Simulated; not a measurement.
# ClGeH5Si2: vertical spin-state energies, by script

Which spin state of ClGeH5Si2 lies lowest at this geometry? The task is vertical spin-state energies, for ClGeH5Si2. SMILES: Cl[SiH]1[SiH2][GeH2]1.

All numbers are computed with the Python package of the program. Level of theory: r2SCAN+D3(BJ)/def2-TZVP.

## (1) The system

Bond lengths: Cl1–Si2 2.026 Å, Si2–Si3 2.181 Å, Si2–Ge4 2.311 Å, Si3–Ge4 2.253 Å, Si2–H5 1.488 Å, Si3–H6 1.481 Å, Si3–H7 1.524 Å, Ge4–H8 1.530 Å, Ge4–H9 1.633 Å. Angles (14 of 18 angles, heavy atoms first): Cl1–Si2–Si3 112.4°, Cl1–Si2–Ge4 113.2°, Si3–Si2–Ge4 60.1°, Si2–Si3–Ge4 62.8°, Si2–Ge4–Si3 57.1°, Cl1–Si2–H5 121.8°, Si3–Si2–H5 118.8°, Ge4–Si2–H5 115.1°, Si2–Si3–H6 116.2°, Si2–Si3–H7 115.4°, Ge4–Si3–H6 115.4°, Ge4–Si3–H7 111.9°, Si2–Ge4–H8 114.8°, Si2–Ge4–H9 112.5°.

No structure file is read: the coordinates are typed or built in the script.

## (2) Script

File clgeh5si2.py:

```python
'''Gap between spin states of ClGeH5Si2 at one geometry.'''

import dft as az

BASIS_SET = 'def2-TZVP'
XC = 'r2scan'
VDW = 'd3bj'

clgeh5si2 = (
    az.Crystal.molecule()
    .atom('Cl', (-1.9158, 1.544, -1.3031))
    .atom('Si', (-0.3654, 0.2442, -1.197))
    .atom('Si', (0.9854, 0.6959, 0.4541))
    .atom('Ge', (-0.402, -1.0612, 0.7097))
    .atom('H', (0.1824, -0.4231, -2.4091))
    .atom('H', (0.6525, 1.8911, 1.2628))
    .atom('H', (2.4305, 0.2547, 0.2551))
    .atom('H', (0.207, -2.4552, 0.5451))
    .atom('H', (-1.6859, -0.7368, 1.6654))
)

setup = (
    clgeh5si2.calculation()
    .basis(gaussian=BASIS_SET)
    .functional(XC, dispersion=VDW)
)
found = {}
for unpaired in [0, 2]:
    report = setup.spin('collinear', total=unpaired).run().report
    s = unpaired / 2
    found[unpaired] = report['free_energy_ev']
    print(f'2S+1 = {unpaired + 1}: E = {found[unpaired]:.5f} eV, <S^2> = {abs(report["mean_field"]["state"]["spin_squared"]):.3f} (pure state {s * (s + 1):.2f})')
lowest = min(found, key=found.get)
for unpaired, e in found.items():
    print(f'multiplicity {unpaired + 1}: {96.485332 * (e - found[lowest]):.1f} kJ/mol above the lowest')
```

## (3) The input behind the calls

The package turns the script's settings into the engine's input (first run):

```yaml
crystal:
  periodic: [false, false, false]
  atoms:
    - { symbol: Cl, position_ang: [-1.9158, 1.544, -1.3031] }
    - { symbol: Si, position_ang: [-0.3654, 0.2442, -1.197] }
    - { symbol: Si, position_ang: [0.9854, 0.6959, 0.4541] }
    - { symbol: Ge, position_ang: [-0.402, -1.0612, 0.7097] }
    - { symbol: H, position_ang: [0.1824, -0.4231, -2.4091] }
    - { symbol: H, position_ang: [0.6525, 1.8911, 1.2628] }
    - { symbol: H, position_ang: [2.4305, 0.2547, 0.2551] }
    - { symbol: H, position_ang: [0.207, -2.4552, 0.5451] }
    - { symbol: H, position_ang: [-1.6859, -0.7368, 1.6654] }
basis:
  gaussian:
    orbitals: def2-TZVP
hamiltonian:
  xc: r2scan
  dispersion: d3bj
magnetization:
  spin_polarized: true
  initial_magnetization: 0.0
```

## (4) The run

On the command line:

```console
python clgeh5si2.py
```

Output:

```text
DeckWarning: the engine holds no damping parameters fitted to this dispersion correction and functional, so the run takes those fitted to r2scan beside the three-body term, which d3bj leaves out (hamiltonian.dispersion, under Limitations)
2S+1 = 1: E = -84875.94239 eV, <S^2> = 0.000 (pure state 0.00)
2S+1 = 3: E = -84872.60603 eV, <S^2> = 2.012 (pure state 2.00)
multiplicity 1: 0.0 kJ/mol above the lowest
multiplicity 3: 321.9 kJ/mol above the lowest
```

(Warnings from the package without file and line.)

Wall time 2 min (1 thread of Arm Neoverse V1, shared host); peak memory 0.51 GiB.

## (5) Inputs of later runs

The engine's inputs for the other runs:

Run 2, against run 1:

```diff
@@ -21 +21 @@
-  initial_magnetization: 0.0
+  initial_magnetization: 2.0
```

## (6) What each run gave

The 2 runs, in the order started:

| run | 2S+1 | energy from run 1 (eV) | <S²> | SCF cycles | CPU time (s) |
| --- | --- | --- | --- | --- | --- |
| 1 | 1 | 0.0000 | 0.00 | 16 | 35 |
| 2 | 3 | 3.3364 | 2.01 | 53 | 86 |

## (7) What came out

| quantity | value |
| --- | --- |
| runs compared | 2 |
| lowest | run 1 (2S+1 = 1) |
| next above it by | 3.336 eV |

**Reading.** In order: multiplicity 1 (+0.00 eV) and multiplicity 3 (+3.34 eV), all at the one geometry. The geometry is a force-field or estimated start, not a minimum of this method, and the basis set is short of its limit. All parts are taken at fixed geometry, without zero-point energy. A dispersion term here runs with damping parameters fitted for another variant or functional.
